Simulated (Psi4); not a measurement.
**CH7BSi2 (SMILES CB1[SiH2][SiH2]1) at HF/STO-3G**

Aim: the vertical singlet–triplet gap of CH7BSi2 at HF/STO-3G, from 2 runs. 

The calculation is run with Psi4 1.11.

### 1 The structure to begin with

The species is CH7BSi2 (11 atoms), meant as a singlet with charge 0. SMILES: `CB1[SiH2][SiH2]1`. The coordinates come from a PBE0-D4/def2-TZVP relaxation.

Bond lengths: C1–B2 1.566 Å, B2–Si3 1.907 Å, B2–Si4 1.907 Å, C1–H5 1.092 Å, C1–H6 1.099 Å, C1–H7 1.092 Å, Si3–H8 1.482 Å, Si3–H9 1.489 Å, Si4–H10 1.489 Å, Si4–H11 1.482 Å. Some angles: C1–B2–Si3 130.2°, C1–B2–Si4 130.2°, Si3–B2–Si4 83.2°, B2–C1–H5 114.1°, B2–C1–H6 106.3°, B2–C1–H7 114.1°, B2–Si3–H8 124.3°, B2–Si3–H9 125.0°, B2–Si4–H10 124.9°, B2–Si4–H11 124.3°. A long bond or contact: Si3–Si4 2.531 Å.

### 2 Energy and forces at HF/STO-3G

Input file calc.inp:

```
memory 2.2 GB

molecule system {
  0 1
  C     -0.49869872     3.38922380     0.18802775
  B     -0.85151059     0.45920345    -0.03136945
  Si     0.03552685    -2.17053943     2.26653751
  Si     0.39740940    -1.85741181    -2.49217081
  H      0.31293865     4.00962089     1.98194476
  H     -2.40240882     4.21238850     0.09656500
  H      0.56880756     4.22920707    -1.36627199
  H     -0.90555676    -4.80236100     2.09192682
  H      1.65710084    -1.84323886     4.54271263
  H      2.34137067    -1.25251048    -4.43443132
  H     -0.53139099    -4.48091859    -2.80473151
  units au
  symmetry c1
  no_reorient
  no_com
}

set puream true
set e_convergence 1e-09
set d_convergence 1e-08
set scf_type pk

energy_value, wavefunction = gradient("hf/STO-3G", return_wfn=True)
oeprop(wavefunction, "LOWDIN_CHARGES", "QUADRUPOLE", "MULLIKEN_CHARGES", title="HF")
```

Command:

```sh
$ psi4 -i calc.inp -o calc.out -n 1
```

calc.out:

```text
[...]
  Running in c1 symmetry.
[...]
  Nuclear repulsion =  181.476428613285634
[...]
  Multiplicity = 1
[...]
  Nalpha       = 23
  Nbeta        = 23
[...]
    Number of basis functions: 35
[...]
   @RHF iter   1:  -636.91941812647929   -3.66784e+00   2.96386e-03 DIIS/ADIIS
[...]
   @RHF iter  11:  -636.93213696039697   -1.47793e-12   2.97486e-09 DIIS
[...]
    Orbital Energies [Eh]
    ---------------------
    Doubly Occupied:
       1A    -67.908891     2A    -67.908808     3A    -10.987387
       4A     -7.323280     5A     -5.905706     6A     -5.904752
       7A     -3.931672     8A     -3.929715     9A     -3.929654
      10A     -3.929136    11A     -3.928866    12A     -3.928251
      13A     -0.886137    14A     -0.716374    15A     -0.599876
      16A     -0.516565    17A     -0.503597    18A     -0.496222
      19A     -0.439953    20A     -0.391017    21A     -0.388081
      22A     -0.268878    23A     -0.171968
[...]
  @RHF Final Energy:  -636.93213696039697
   => Energetics <=
    Nuclear Repulsion Energy =            181.4764286132856341
    One-Electron Energy =               -1247.0275644827729593
    Two-Electron Energy =                 428.6189989090902941
    Total Energy =                       -636.9321369603969742
[...]
  -Total Gradient:
     Atom            X                  Y                   Z
    ------   -----------------  -----------------  -----------------
       1        0.006134308816    -0.012562229152    -0.000413724473
       2       -0.007008351044     0.051753418912     0.002809540750
       3       -0.011356407601     0.002408448245     0.023901507023
       4       -0.007743548100     0.005685537291    -0.024845549006
       5        0.000401328447     0.001109362630     0.006692628543
       6       -0.008289377533     0.000997541848    -0.000564384641
       7        0.001356280189     0.001911208650    -0.006288950583
       8       -0.006983750583    -0.031359117674    -0.006224251324
       9        0.018635993915     0.004357518177     0.026284382245
      10        0.022357677259     0.007564512639    -0.022339037845
      11       -0.007504153764    -0.031866201572     0.000987839308
[...]
 Multipole Moments:
 ------------------------------------------------------------------------------------
     Multipole            Electronic (a.u.)      Nuclear  (a.u.)        Total (a.u.)
 ------------------------------------------------------------------------------------
 L = 1.  Multiply by 2.5417464519 to convert [e a0] to [Debye]
 Dipole X            :          0.2037174           -0.1477766            0.0559407
 Dipole Y            :         33.4617111          -33.6877698           -0.2260587
 Dipole Z            :          2.0686171           -2.0798326           -0.0112155
 Magnitude           :                                                    0.2331473
 L = 2.  Multiply by 1.3450342976 to convert [e a0^2] to [Debye ang]
 Quadrupole XX       :        -49.8328119           22.8697534          -26.9630586
 Quadrupole XY       :         28.6985254          -29.2266099           -0.5280845
[...]
  Mulliken Charges: (a.u.)
   Center  Symbol    Alpha    Beta     Spin     Total
       1     C     3.14006  3.14006  0.00000 -0.28011
       2     B     2.53119  2.53119  0.00000 -0.06238
       3    SI     6.80325  6.80325  0.00000  0.39350
       4    SI     6.80322  6.80322  0.00000  0.39356
       5     H     0.47732  0.47732  0.00000  0.04536
       6     H     0.47417  0.47417  0.00000  0.05166
       7     H     0.47732  0.47732  0.00000  0.04537
       8     H     0.57171  0.57171  0.00000 -0.14342
       9     H     0.57504  0.57504  0.00000 -0.15008
      10     H     0.57504  0.57504  0.00000 -0.15008
      11     H     0.57169  0.57169  0.00000 -0.14338
[...]
```

Run time: 1.8 s. Hardware: 1 thread of Intel Xeon 6975P-C (Granite Rapids), shared host; peak memory 0.18 GiB.

### 3 The triplet: a single-point energy at UHF/STO-3G

Input file ch7bsi2.dat:

```
memory 2200 MB

molecule {
  0 3
  C
  B 1 1.56601
  Si 2 1.90671 1 130.23951
  Si 2 1.906658 1 130.23309 3 -120.77895
  H 1 1.092438 2 114.13197 4 -123.68006
  H 1 1.09861 5 106.23887 2 116.74559
  H 1 1.092336 5 109.19011 6 114.19403
  H 3 1.481943 2 124.29123 1 165.73059
  H 3 1.489011 8 110.69604 4 -144.61722
  H 4 1.48898 2 124.93817 1 11.18595
  H 4 1.481994 10 110.70012 2 177.3169
  symmetry c1
}

set globals {
  reference uhf
  puream true
  e_convergence 1e-09
  d_convergence 1e-08
  scf_type pk
  maxiter 100
}

energy_value, wavefunction = energy("scf/STO-3G", return_wfn=True)
```

Command:

```sh
$ psi4 ch7bsi2.dat ch7bsi2.out -n 1
```

ch7bsi2.out:

```text
[...]
  Running in c1 symmetry.
[...]
  Nuclear repulsion =  181.476423086420567
[...]
  Multiplicity = 3
[...]
  Nalpha       = 24
  Nbeta        = 22
[...]
    Number of basis functions: 35
[...]
   @UHF iter   1:  -636.79182160890741   -3.54024e+00   5.25161e-03 ADIIS/DIIS
[...]
   @UHF iter  17:  -636.83369041232220   -7.95808e-13   3.49909e-09 DIIS
[...]
   @S^2 Observed:                2.044860545E+00
[...]
    Orbital Energies [Eh]
    ---------------------
    Alpha Occupied:
       1A    -67.945566     2A    -67.945282     3A    -10.952325
       4A     -7.240483     5A     -5.941707     6A     -5.940740
       7A     -3.976423     8A     -3.974880     9A     -3.963299
      10A     -3.961559    11A     -3.961486    12A     -3.961113
      13A     -0.853344    14A     -0.749566    15A     -0.632600
      16A     -0.526314    17A     -0.476283    18A     -0.475456
      19A     -0.453595    20A     -0.407407    21A     -0.368994
      22A     -0.274944    23A     -0.264925    24A     -0.091622
    Alpha Virtual:
      25A      0.210700    26A      0.394574    27A      0.449858
[...]
  @UHF Final Energy:  -636.83369041232220
   => Energetics <=
    Nuclear Repulsion Energy =            181.4764230864205672
    One-Electron Energy =               -1246.6320041104909251
    Two-Electron Energy =                 428.3218906117482447
    Total Energy =                       -636.8336904123221984
  UHF NO Occupations:
  HONO-2 :   22  A 1.9823865
  HONO-1 :   23  A 1.0000000
  HONO-0 :   24  A 1.0000000
  LUNO+0 :   25  A 0.0176135
  LUNO+1 :   26  A 0.0020921
[...]
 Multipole Moments:
 ------------------------------------------------------------------------------------
     Multipole            Electronic (a.u.)      Nuclear  (a.u.)        Total (a.u.)
 ------------------------------------------------------------------------------------
 L = 1.  Multiply by 2.5417464519 to convert [e a0] to [Debye]
 Dipole X            :          0.1566757           -0.6714766           -0.5148009
 Dipole Y            :          0.0920410           -0.3826344           -0.2905935
 Dipole Z            :          3.1838548           -2.2014142            0.9824406
 Magnitude           :                                                    1.1465836
[...]
```

It took 1.6 s on 1 thread of Intel Xeon 6975P-C (Granite Rapids), shared host; peak memory 0.18 GiB.

### 4 What came out

Level: HF/STO-3G.

```
                                        quantity          value
                           singlet: total energy  -636.93214 Eh
                          singlet: dipole moment         0.59 D
                            singlet: HOMO energy       -4.68 eV
                            singlet: LUMO energy        7.34 eV
                          singlet: HOMO–LUMO gap       12.02 eV
               singlet: largest force on an atom     2.689 eV/Å
                           triplet: total energy  -636.83369 Eh
                          triplet: dipole moment         2.91 D
     triplet: HOMO energy (highest over α and β)       -2.49 eV
      triplet: LUMO energy (lowest over α and β)        3.76 eV
                                   triplet: ⟨S²⟩          2.045
vertical energy of the triplet above the singlet       2.679 eV
```

At this shape the triplet lies 2.68 eV (62 kcal/mol) above the singlet. The largest force (singlet) is 2.69 eV/Å: the shape isn't a stationary point for this species at this level. In a minimal basis such a difference can be off by several eV, whatever the method.
